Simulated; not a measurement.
# ZrNbO3: from a guess to a relaxed structure

The task: take a trial cell of ZrNbO3 to zero force and stress.

Program: an electronic-structure code. Level of theory: DFT PBE, scalar-relativistic, plane waves, PAW. These are calculated values, not measurements.

**1. The starting structure**

Symmetry: P6/mmm, No. 191, hexagonal system. The conventional cell has a = 3.597 Å, b = 3.597 Å, c = 5.942 Å, α = 90.00°, β = 90.00°, γ = 120.00°. Around Zr (site symmetry 6/mmm) lie 6 O at 1.80 Å. Nb (site symmetry 6/mmm) is surrounded by 2 Zr at 2.97 Å. O (site symmetry mmm) is surrounded by 2 Zr at 1.80 Å and 4 O at 1.80 Å.

Structure file:

```xyz
5
Lattice="3.5971 0.0000 0.0000 -1.7986 3.1152 0.0000 0.0000 0.0000 5.9419" Properties=species:S:1:pos:R:3 pbc="T T T"
Zr    0.0000    0.0000    0.0000
Nb    0.0000    0.0000    2.9710
O     1.7986    0.0000    0.0000
O    -0.8993    1.5576    0.0000
O     0.8993    1.5576    0.0000
```

Recipe of the guess: random cell by space group and Wyckoff sites (P6/mmm, No. 191). The dimensions are guesses.

**2. The guess as it stands, on a coarse mesh**

Contents of input.yaml:

```yaml
crystal:
  lattice:
    - [3.59714166, 0.0, 0.0]
    - [-1.79857083, 3.11521606, 0.0]
    - [0.0, 0.0, 5.94191275]
  atoms:
    - { symbol: Zr, position: [0.0, 0.0, 0.0] }
    - { symbol: Nb, position: [0.0, 0.0, 0.5] }
    - { symbol: O, position: [0.5, 0.0, 0.0] }
    - { symbol: O, position: [0.0, 0.5, 0.0] }
    - { symbol: O, position: [0.5, 0.5, 0.0] }
basis:
  ecutwfc: 420
kpoints:
  mp_grid: { grid: [6, 6, 4] }
hamiltonian:
  xc: pbe
scf:
  occupations: { method: gaussian, width: 0.1 }
  lower_state_search: "off"
output:
  forces: true
  stress: true
  eigenvalues: true
```

On the command line:

```bash
$ dft run input.yaml --threads 1 --pin off --max-ram 2048MiB --backend cpu --events-out ev --progress --plain --runs-dir out
```

The log of the run, shortened:

```text
Warning: RAYON_NUM_THREADS=1 ignored (pool sized by the plan → 1); use --threads N
[...]
Pseudopotentials: kind: paw
Pseudopotential: Zr, paw, valence charge 12, recommended cutoff 420 eV (normal), Zr.paw
Pseudopotential: Nb, paw, valence charge 13, recommended cutoff 420 eV (normal), Nb.paw
Pseudopotential: O, paw, valence charge 6, recommended cutoff 420 eV (normal), O.paw
Functional definition: PBE
[...]
Crystal: 5 atoms, lattice volume = 66.584 Å³
Basis set: ecut = 420 eV, 1291 PW (Γ), exchange–correlation on 50×50×80 points (8 copies of the dense FFT grid, shifted against one another)
Bands: 27, of which v1, the nominal top of the filled ones, is band 22 counted from 1 (21 counted from 0)
Symmetry: 24 space group operations
Space group: P6/mmm (ITA 191), of the structure as read, at distance tolerance 4.1e-5 Å
k-points: 21 of 144
[...]
SCF iter   1: F=—  HF=-10421.951943 eV  |F-HF|=—  |Δ(HF+E_count)|=         —  Δρ=1.15e-2  dr2=1.04e-1  ethr=1.77e-3  ⟨swp⟩=5.4  Hψ=2435  notcnv=0
[...]
SCF iter   8: F=-10421.927076 eV  HF=-10421.927076 eV  |F-HF|=1.65e-8  |Δ(HF+E_count)|=   3.43e-8  Δρ=3.49e-6  dr2=2.30e-8  ethr=2.33e-10  ⟨swp⟩=6.0  Hψ=1896  notcnv=0
[...]
SCF converged after 8 iterations
Free energy (F): -10421.927076 eV
[...]
E sigma→0 (E₀):  -10421.910911 eV
Entropy (-TS):   -0.032330 eV (-6.466 meV/atom)
Fermi energy:    12.252465 eV
[...]
--- Forces (eV/Å), atoms counted from 1 ---
  atom   1  Zr    -0.00000000     0.00000000     0.00000000
  atom   2  Nb     0.00000000    -0.00000000     0.00000000
  atom   3  O     -0.00000000     0.00000000     0.00000000
  atom   4  O      0.00000000     0.00000000     0.00000000
  atom   5  O     -0.00000000     0.00000000     0.00000000
[...]
--- Stress (GPa, compression-positive) ---
      141.525880       0.000000      -0.000000
        0.000000     141.525880       0.000000
       -0.000000       0.000000      14.776213
  P = ⅓ Tr σ = 99.2760 GPa (992.760 kbar)
--- Band table (eV; the first three rows and the last of 21) ---
  k-point 0: bands = ["-43.1285", "-35.5082", "-19.2461", "-19.0656", "-19.0656", "-15.1955", "-15.1955", "-13.5055", "-11.8734", "-6.5718", "-6.5718", "0.0300", "4.6230", "8.3058", "8.5677", "8.5677", "9.0935", "9.0935", "10.4877", "10.8283", "12.5026", "12.5026", "12.6600", "12.6600", [...]
[...]
```

Run time: 2.3 s. Hardware: 1 thread of Intel Xeon Platinum 8488C (Sapphire Rapids), shared host; peak memory 0.41 GiB.

Read-out: pressure 99.3 GPa, largest force 0.00 eV/Å, gap on this mesh none (metal). A guess like this is first relaxed loosely on the coarse mesh.

**3. Rough relaxation on the coarse mesh**

Edit input.yaml of step 2 so:

```diff
@@ -24 +24,6 @@
   eigenvalues: true
+relax:
+  adjacent_minimum: "off"
+  f_tol: 0.04
+  max_steps: 70
+  cell: { stress_tol: 0.4 }
```

On the command line:

```bash
$ dft run input.yaml --threads 1 --pin off --max-ram 2048MiB --backend cpu --events-out ev --progress --plain --runs-dir out
```

The log of the run:

```text
Warning: RAYON_NUM_THREADS=1 ignored (pool sized by the plan → 1); use --threads N
Engine: dft, x86_64-unknown-linux-gnu
[... 5 set-up lines as earlier in the session ...]
  parameter kappa = 0.804
  parameter beta = 0.06672455060314922
  exchange = pbe_x(kappa = kappa, mu = beta*pi^2/3)
  correlation = pbe_c(beta = beta)
Crystal: 5 atoms, lattice volume = 66.584 Å³
Basis set: ecut = 420 eV, 1291 PW (Γ), exchange–correlation on 50×50×80 points (8 copies of the dense FFT grid, shifted against one another)
Bands: 27, of which v1, the nominal top of the filled ones, is band 22 counted from 1 (21 counted from 0)
[... 2 set-up lines as earlier in the session ...]
k-points: 21 of 144
Non-local potential: Zr, projectors of the file, l = 0: 3, l = 1: 2, l = 2: 2, l = 3: 2
Non-local potential: Nb, projectors of the file, l = 0: 3, l = 1: 2, l = 2: 2, l = 3: 1
Non-local potential: O, projectors of the file, l = 0: 2, l = 1: 2, l = 2: 1
PAW form: soft (Blöchl's): semilocal exchange-correlation on the pseudo side does not see the compensation charge
PAW one-centre angular grid: Zr, 590 points (default); XC on 64 Gauss nodes
PAW one-centre angular grid: Nb, 590 points (default); XC on 64 Gauss nodes
PAW one-centre angular grid: O, 110 points (default); XC on 64 Gauss nodes
Initial density: superposition of atomic densities (neutral atoms: chi_scale 0, normalization atom), corrected by the library's trained network
Initial wavefunctions: pseudopotential atomic-orbital guess
Functional: x = pbe(κ = 0.804, μ = 0.2195149727645171), c = pbe(β = 0.06672455060314922)
SCF iter   1: F=—  HF=-10421.951943 eV  |F-HF|=—  |Δ(HF+E_count)|=         —  Δρ=1.15e-2  dr2=1.04e-1  ethr=1.77e-3  ⟨swp⟩=5.4  Hψ=2435  notcnv=0
preconditioner: auto → Kerker (q_TF=auto, 2.537 Å⁻¹)  [metal: Δε(μ)=0.017 eV  Ē_g=8.996 eV  σ=0.100 eV  W_gap=0.09  n_scr=22 (ndim 8)  ℏωp=23.6 eV  f_vac=0.000  D(μ)=6.20/eV (n_scr^D=84)]
SCF iter   2: F=—  HF=-10421.934178 eV  |F-HF|=—  |Δ(HF+E_count)|=   1.78e-2  Δρ=6.88e-3  dr2=4.07e-2  ethr=2.43e-4  ⟨swp⟩=1.1  Hψ=737  notcnv=0  defer=1
SCF iter   3: F=—  HF=-10421.927493 eV  |F-HF|=—  |Δ(HF+E_count)|=   6.68e-3  Δρ=1.40e-3  dr2=2.48e-3  ethr=9.46e-5  ⟨swp⟩=2.2  Hψ=858  notcnv=0  defer=1
SCF iter   4: F=—  HF=-10421.927154 eV  |F-HF|=—  |Δ(HF+E_count)|=   3.39e-4  Δρ=4.37e-4  dr2=3.76e-4  ethr=5.76e-6  ⟨swp⟩=2.0  Hψ=729  notcnv=0  defer=1
SCF iter   5: F=—  HF=-10421.927125 eV  |F-HF|=—  |Δ(HF+E_count)|=   2.86e-5  Δρ=1.52e-4  dr2=1.04e-5  ethr=8.75e-7  ⟨swp⟩=1.8  Hψ=638  notcnv=0  defer=1
SCF iter   6: F=—  HF=-10421.927076 eV  |F-HF|=—  |Δ(HF+E_count)|=   4.90e-5  Δρ=4.79e-5  dr2=1.66e-6  ethr=2.42e-8  ⟨swp⟩=2.7  Hψ=945  notcnv=0  defer=4
SCF iter   7: F=—  HF=-10421.927076 eV  |F-HF|=—  |Δ(HF+E_count)|=   7.78e-8  Δρ=1.40e-5  dr2=1.40e-7  ethr=3.86e-9  ⟨swp⟩=2.1  Hψ=697  notcnv=0  defer=4
SCF iter   8: F=-10421.927076 eV  HF=-10421.927076 eV  |F-HF|=1.65e-8  |Δ(HF+E_count)|=   3.43e-8  Δρ=3.49e-6  dr2=2.30e-8  ethr=2.33e-10  ⟨swp⟩=6.0  Hψ=1889  notcnv=0
SCF 1 converged in 8 iterations: F = -10421.927076 eV  dr2 = 2.30e-8
relax step   1: F+E_penalty+E_count = -10421.92707598 eV  Δ(F+E_penalty+E_count) = +0.000e0 eV  max|allowed force component| = 5.897e-30 eV/Å  Δτ_max = 0.0000 Å  P = +99.276 GPa  Ω = 66.584 Å³  (8 SCF iters, dr2 threshold 1.00e-7 eV, accepted)
Crystal: 5 atoms, lattice volume = 73.923 Å³
Basis set: ecut = 420 eV, 1461 PW (Γ), exchange–correlation on 50×50×80 points (8 copies of the dense FFT grid, shifted against one another)
Initial density: handed on by an earlier stage of this run
Initial wavefunctions: those handed on with the density
iter 1 solved again at ethr=1.26e-3 eV; its pass at ethr=3.10e-3 eV (dr2=5.44e-1 eV) is discarded
SCF iter   1: F=—  HF=-10426.455698 eV  |F-HF|=—  |Δ(HF+E_count)|=         —  Δρ=1.95e-2  dr2=5.45e-1  ethr=1.26e-3  ⟨swp⟩=1.0  Hψ=3072  notcnv=0
preconditioner: auto → Kerker (q_TF=auto, 2.493 Å⁻¹)  [metal: Δε(μ)=0.012 eV  Ē_g=8.576 eV  σ=0.100 eV  W_gap=0.07  n_scr=22 (ndim 8)  ℏωp=22.4 eV  f_vac=0.000  D(μ)=8.09/eV (n_scr^D=110)]
SCF iter   2: F=—  HF=-10426.384534 eV  |F-HF|=—  |Δ(HF+E_count)|=   7.12e-2  Δρ=9.79e-3  dr2=1.41e-1  ethr=1.26e-3  ⟨swp⟩=1.8  Hψ=589  notcnv=0
SCF iter   3: F=—  HF=-10426.356188 eV  |F-HF|=—  |Δ(HF+E_count)|=   2.83e-2  Δρ=2.65e-3  dr2=1.23e-2  ethr=3.29e-4  ⟨swp⟩=2.8  Hψ=890  notcnv=0
SCF iter   4: F=—  HF=-10426.355414 eV  |F-HF|=—  |Δ(HF+E_count)|=   7.75e-4  Δρ=1.21e-3  dr2=1.39e-3  ethr=2.85e-5  ⟨swp⟩=1.1  Hψ=569  notcnv=0
SCF iter   5: F=—  HF=-10426.355444 eV  |F-HF|=—  |Δ(HF+E_count)|=   3.02e-5  Δρ=4.44e-4  dr2=2.00e-4  ethr=3.24e-6  ⟨swp⟩=2.0  Hψ=907  notcnv=0
SCF iter   6: F=—  HF=-10426.355452 eV  |F-HF|=—  |Δ(HF+E_count)|=   8.04e-6  Δρ=1.56e-4  dr2=1.78e-5  ethr=4.65e-7  ⟨swp⟩=1.7  Hψ=736  notcnv=0
SCF iter   7: F=-10426.355455 eV  HF=-10426.355455 eV  |F-HF|=2.33e-7  |Δ(HF+E_count)|=   2.52e-6  Δρ=2.64e-5  dr2=4.82e-7  ethr=1.16e-9  ⟨swp⟩=3.8  Hψ=2288  notcnv=0
SCF 2 converged in 7 iterations: F = -10426.355455 eV  dr2 = 4.82e-7
relax step   2: F+E_penalty+E_count = -10426.35545480 eV  Δ(F+E_penalty+E_count) = -4.428e0 eV  max|allowed force component| = 3.833e-29 eV/Å  Δτ_max = 0.0000 Å  P = +53.378 GPa  Ω = 73.923 Å³  energy of the carried Pulay correction = -2.513e-2 eV  (7 SCF iters, dr2 threshold 5.00e-7 eV, accepted)
Crystal: 5 atoms, lattice volume = 82.209 Å³
Basis set: ecut = 420 eV, 1641 PW (Γ), exchange–correlation on 50×50×80 points (8 copies of the dense FFT grid, shifted against one another)
iter 1 solved again at ethr=2.38e-3 eV; its pass at ethr=3.10e-3 eV (dr2=1.02e0 eV) is discarded
SCF iter   1: F=—  HF=-10428.810147 eV  |F-HF|=—  |Δ(HF+E_count)|=         —  Δρ=2.10e-2  dr2=1.03e0  ethr=2.38e-3  ⟨swp⟩=1.0  Hψ=3018  notcnv=0
preconditioner: auto → Kerker (q_TF=auto, 2.449 Å⁻¹)  [metal: Δε(μ)=0.028 eV  Ē_g=7.848 eV  σ=0.100 eV  W_gap=0.16  n_scr=22 (ndim 8)  ℏωp=21.1 eV  f_vac=0.000  D(μ)=5.83/eV (n_scr^D=54)]
SCF iter   2: F=—  HF=-10428.697572 eV  |F-HF|=—  |Δ(HF+E_count)|=   1.13e-1  Δρ=1.30e-2  dr2=9.89e-2  ethr=2.38e-3  ⟨swp⟩=1.0  Hψ=567  notcnv=0
SCF iter   3: F=—  HF=-10428.674481 eV  |F-HF|=—  |Δ(HF+E_count)|=   2.31e-2  Δρ=6.73e-3  dr2=3.40e-2  ethr=2.30e-4  ⟨swp⟩=1.8  Hψ=850  notcnv=0
SCF iter   4: F=—  HF=-10428.665481 eV  |F-HF|=—  |Δ(HF+E_count)|=   9.00e-3  Δρ=2.26e-3  dr2=4.99e-3  ethr=7.91e-5  ⟨swp⟩=2.2  Hψ=910  notcnv=0
SCF iter   5: F=—  HF=-10428.665538 eV  |F-HF|=—  |Δ(HF+E_count)|=   5.64e-5  Δρ=1.43e-3  dr2=1.90e-3  ethr=1.16e-5  ⟨swp⟩=2.5  Hψ=902  notcnv=0
SCF iter   6: F=—  HF=-10428.665504 eV  |F-HF|=—  |Δ(HF+E_count)|=   3.33e-5  Δρ=2.82e-4  dr2=7.22e-5  ethr=4.42e-6  ⟨swp⟩=1.0  Hψ=567  notcnv=0
SCF iter   7: F=—  HF=-10428.665675 eV  |F-HF|=—  |Δ(HF+E_count)|=   1.70e-4  Δρ=7.52e-5  dr2=4.27e-6  ethr=1.68e-7  ⟨swp⟩=2.0  Hψ=743  notcnv=0
SCF iter   8: F=-10428.665679 eV  HF=-10428.665679 eV  |F-HF|=5.90e-8  |Δ(HF+E_count)|=   4.01e-6  Δρ=1.76e-5  dr2=3.71e-7  ethr=1.16e-9  ⟨swp⟩=3.1  Hψ=2320  notcnv=0
the search or the solves at the SCF's close seem to have found levels that the self-consistency loop had missed (the run counts 2). By its estimate they hold under 1e-12 electrons; where the run keeps them, the occupations were computed again with them
SCF 3 converged in 8 iterations: F = -10428.665679 eV  dr2 = 3.71e-7
relax step   3: F+E_penalty+E_count = -10428.66567870 eV  Δ(F+E_penalty+E_count) = -2.310e0 eV  max|allowed force component| = 7.783e-30 eV/Å  Δτ_max = 0.0000 Å  P = +22.795 GPa  Ω = 82.209 Å³  energy of the carried Pulay correction = -5.057e-2 eV  (8 SCF iters, dr2 threshold 5.00e-7 eV, accepted)
[... 14 lines left out ...]
relax step   4: F+E_penalty+E_count = -10429.43172954 eV  Δ(F+E_penalty+E_count) = -7.661e-1 eV  max|allowed force component| = 1.089e-29 eV/Å  Δτ_max = 0.0000 Å  P = +1.789 GPa  Ω = 90.633 Å³  energy of the carried Pulay correction = -7.367e-2 eV  (9 SCF iters, dr2 threshold 5.00e-7 eV, accepted)
[... 11 lines left out ...]
relax step   5: F+E_penalty+E_count = -10429.43627988 eV  Δ(F+E_penalty+E_count) = -4.550e-3 eV  max|allowed force component| = 7.599e-30 eV/Å  Δτ_max = 0.0000 Å  P = -0.125 GPa  Ω = 91.532 Å³  energy of the carried Pulay correction = -7.598e-2 eV  (6 SCF iters, dr2 threshold 5.00e-7 eV, accepted)
[... 14 lines left out ...]
relax step   6: F+E_penalty+E_count = -10429.90258841 eV  Δ(F+E_penalty+E_count) = -4.663e-1 eV  max|allowed force component| = 9.861e-30 eV/Å  Δτ_max = 0.0000 Å  P = +5.296 GPa  Ω = 91.532 Å³  stress off target by 6.52e0 GPa  SCF on the basis re-selected at this cell (its energy is not comparable with the rows above)  (9 SCF iters)
[... 13 lines left out ...]
relax step   7: F+E_penalty+E_count = -10429.96266616 eV  Δ(F+E_penalty+E_count) = -6.008e-2 eV  max|allowed force component| = 4.055e-30 eV/Å  Δτ_max = 0.0000 Å  P = +1.461 GPa  Ω = 95.182 Å³  energy of the carried Pulay correction = -1.079e-2 eV  (7 SCF iters, dr2 threshold 5.00e-7 eV, accepted)
[... 12 lines left out ...]
relax step   8: F+E_penalty+E_count = -10429.96166737 eV  Δ(F+E_penalty+E_count) = +9.988e-4 eV  max|allowed force component| = 3.169e-30 eV/Å  Δτ_max = 0.0000 Å  P = -0.095 GPa  Ω = 97.433 Å³  energy of the carried Pulay correction = -1.951e-2 eV  (7 SCF iters, dr2 threshold 5.00e-7 eV, accepted)
iter 1 solved again at ethr=2.73e-7 eV; its pass at ethr=3.10e-3 eV (dr2=1.17e-4 eV) is discarded
SCF iter   1: F=—  HF=-10429.982509 eV  |F-HF|=—  |Δ(HF+E_count)|=         —  Δρ=5.68e-4  dr2=7.29e-5  ethr=2.73e-7  ⟨swp⟩=3.1  Hψ=3628  notcnv=0
preconditioner: auto → Kerker (q_TF=auto, 2.381 Å⁻¹)  [metal: Δε(μ)=0.017 eV  Ē_g=6.825 eV  σ=0.100 eV  W_gap=0.10  n_scr=22 (ndim 8)  ℏωp=19.4 eV  f_vac=0.005  D(μ)=9.79/eV (n_scr^D=122)]
SCF iter   2: F=—  HF=-10429.982798 eV  |F-HF|=—  |Δ(HF+E_count)|=   2.90e-4  Δρ=2.60e-4  dr2=7.94e-6  ethr=1.70e-7  ⟨swp⟩=2.0  Hψ=702  notcnv=0
SCF iter   3: F=—  HF=-10429.982919 eV  |F-HF|=—  |Δ(HF+E_count)|=   1.20e-4  Δρ=5.58e-5  dr2=6.76e-7  ethr=1.85e-8  ⟨swp⟩=2.0  Hψ=816  notcnv=0
SCF iter   4: F=—  HF=-10429.982927 eV  |F-HF|=—  |Δ(HF+E_count)|=   8.13e-6  Δρ=4.49e-6  dr2=8.69e-9  ethr=1.57e-9  ⟨swp⟩=2.0  Hψ=769  notcnv=0
iter 5 did not close the SCF: its close was put off for the readings that it lacked (scf_convergence_deferred on its scf_iter line)
SCF iter   5: F=-10429.982927 eV  HF=-10429.982927 eV  |F-HF|=2.66e-10  |Δ(HF+E_count)|=   2.82e-9  Δρ=1.15e-6  dr2=1.53e-9  ethr=2.02e-11  ⟨swp⟩=2.1  Hψ=858  notcnv=0
SCF iter   6: F=-10429.982927 eV  HF=-10429.982927 eV  |F-HF|=3.18e-10  |Δ(HF+E_count)|=  2.89e-10  Δρ=8.77e-7  dr2=7.24e-10  ethr=3.56e-12  ⟨swp⟩=2.0  Hψ=1890  notcnv=0
SCF 9 converged in 6 iterations: F = -10429.982927 eV  dr2 = 7.24e-10
relax step   9: F+E_penalty+E_count = -10429.98292700 eV  Δ(F+E_penalty+E_count) = -2.126e-2 eV  max|allowed force component| = 1.972e-30 eV/Å  Δτ_max = 0.0000 Å  P = -0.045 GPa  Ω = 97.433 Å³  stress off target by 5.30e-2 GPa  SCF on the basis re-selected at this cell (its energy is not comparable with the rows above)  (6 SCF iters)
basis re-selected at this cell: Δ(F+E_penalty+E_count) = -2.126e-2 eV, ΔP = +0.050 GPa vs the last step (what re-selecting the basis moved, of the pressure what is left beyond the Pulay correction that the steps carried, after the strain that the cell walked since its last selection, with what the two solves' SCF thresholds leave and, on support functions, any second-order correction that the steps lacked; it is no measure of the basis error at this ecutwfc). This SCF's stress stands 5.30e-2 GPa from its target on what of the cell is left free (relax.cell.stress_tol is 4.00e-1 GPa) and its largest allowed force component is 1.97e-30 eV/Å (relax.f_tol is 4.00e-2 eV/Å): within both
SCF converged after 6 iterations
Free energy (F): -10429.982927 eV
Harris-Foulkes:  -10429.982927 eV  (|F-HF|=3.18e-10)
Internal energy: -10429.933930 eV  (E = F + TS)
E sigma→0 (E₀):  -10429.958428 eV
Entropy (-TS):   -0.048997 eV (-9.799 meV/atom)
Fermi energy:    6.900963 eV
--- Per-component energies (eV) ---
  E_band       = -432.173091
  E_kinetic    = 1238.249200
  E_local      = -3962.026443  (includes V_loc(G=0)·N_el)
  E_nonlocal   = 345.509975
  E_hartree    = 1456.115277
  E_xc         = -550.502608
  E_vxc        = -675.400775  (∫ρ·V_xc dr)
  E_paw        = -6498.365568  (= ΣΔE_a)
  E_vpaw       = -290.743017  (= ΣTr[D̂ρ^β])
  E_aug_tail   = 0.006967  (compensation charges beyond the density's cutoff)
  E_ewald      = -2458.920729
  E_smearing   = -0.048997  (= −TS)
  E_closure    = 0.000000  (closes the sum)
  Σ components = -10429.982927   (vs F -10429.982927, Δ=0.00e0)
--- Forces (eV/Å), atoms counted from 1 ---
  atom   1  Zr     0.00000000    -0.00000000     0.00000000
  atom   2  Nb     0.00000000    -0.00000000     0.00000000
  atom   3  O      0.00000000     0.00000000     0.00000000
  atom   4  O      0.00000000    -0.00000000     0.00000000
  atom   5  O     -0.00000000     0.00000000     0.00000000
  max |Σ_I F_I| component: 2.76e-30 eV/Å
--- Stress (GPa, compression-positive) ---
       -0.052968       0.000000      -0.000000
       -0.000000      -0.052968       0.000000
       -0.000000       0.000000      -0.028989
  P = ⅓ Tr σ = -0.0450 GPa (-0.450 kbar)
--- Band table (eV; the first three rows and the last of 21) ---
  k-point 0: bands = ["-48.8610", "-41.7421", "-24.8994", "-24.8994", "-24.8228", "-19.9092", "-19.9092", "-19.8898", "-13.2801", "-10.0574", "-10.0574", "-0.2020", "2.1762", "2.7297", "2.7297", "4.1623", "5.1382", "5.1382", "5.6657", "5.9979", "6.9556", "6.9556", "7.0029", "7.0029", "8.3782", "8.3782", "9.6996"]
  k-point 1: bands = ["-48.8610", "-41.7422", "-24.8994", "-24.8994", "-24.8196", "-19.9093", "-19.9093", "-19.8966", "-13.2798", "-10.0573", "-10.0573", "-0.2017", "2.0437", "2.7273", "2.7273", "4.7015", "5.1212", "5.1212", "5.8319", "5.9980", "6.9847", "6.9847", "7.1839", "7.1839", "8.3782", "8.3782", "8.8036"]
  k-point 2: bands = ["-48.8610", "-41.7422", "-24.8994", "-24.8994", "-24.8164", "-19.9094", "-19.9094", "-19.9034", "-13.2795", "-10.0573", "-10.0573", "-0.2015", "1.9390", "2.7250", "2.7250", "5.1044", "5.1044", "5.2955", "5.9981", "6.7310", "6.8665", "7.0135", "7.0135", "7.4340", "7.4340", "8.3793", "8.3793"]
  k-point 20: bands = ["-48.8600", "-41.7353", "-24.9125", "-24.9125", "-24.8142", "-20.1988", "-20.1988", "-19.8905", "-10.9871", "-10.9871", "-9.9408", "1.5000", "1.5000", "1.5801", "2.7725", "2.7725", "4.7855", "4.7855", "4.9359", "6.8709", "6.8971", "6.8971", "6.9174", "6.9174", "7.0436", "7.6651", "8.9544"]
--- Relaxed structure (7 steps of the walk, 7 accepted, 2 SCFs on fresh bases) ---
  F+E_penalty+E_count = -10429.98292700 eV   max|allowed force component| = 1.972e-30 eV/Å   (the final SCF, on the basis selected at the relaxed cell)
  cell:  # Å, volume = 97.4333 Å³
    - [4.209811845959671, 7.976532633798892e-34, 4.55801864788508e-34]
    - [-2.1049059229798357, 3.645804003753737, 1.3759368640654084e-17]
    - [7.529130535380625e-34, 2.624439730726094e-17, 6.34820897756189]
  atoms:
    - { symbol: Zr, position: [-9.65900848180029e-35, -7.65063565679524e-35, 3.7092061506874214e-68] }
    - { symbol: Nb, position: [0.0, 0.0, 0.5] }
    - { symbol: O, position: [0.5, 3.992755982502582e-36, -5.345529420184391e-51] }
    - { symbol: O, position: [-3.900592545587009e-36, 0.5, 0.0] }
    - { symbol: O, position: [0.5, 0.5, 0.0] }
```

Wall time 35 s (1 thread of Intel Xeon Platinum 8488C (Sapphire Rapids), shared host); peak memory 0.45 GiB.

Relaxation path:

```
step  energy from step 1 (eV/cell)  largest force component (eV/Å)  pressure (GPa)  volume (Å³)
   1                        0.0000                          0.0000           99.28        66.58
   2                       -4.4284                          0.0000           53.38        73.92
   3                       -6.7386                          0.0000           22.80        82.21
   4                       -7.5047                          0.0000            1.79        90.63
   5                       -7.5092                          0.0000           -0.12        91.53
   6                       -7.9755                          0.0000            5.30        91.53
   7                       -8.0356                          0.0000            1.46        95.18
   8                       -8.0346                          0.0000           -0.09        97.43
   9                       -8.0559                          0.0000           -0.04        97.43
```

Step 1 is the start. Steps 6, 9 each repeat the geometry before them on a plane-wave basis chosen anew, so the energy can jump there without any move.

|  | before | after | change |
| --- | --- | --- | --- |
| a (Å) | 3.597 | 4.210 | +17.0 % |
| b (Å) | 3.597 | 4.210 | +17.0 % |
| c (Å) | 5.942 | 6.348 | +6.8 % |
| volume (Å³/atom) | 13.32 | 19.49 | +46.3 % |
| shortest distance (Å) | 1.799 | 2.105 | +17.0 % |
| space group (0.01 Å) | P6/mmm | P6/mmm | same |

The run keeps the 24 symmetry operations of the start, so it could not have lowered the symmetry.

[end of part 1 of 2]
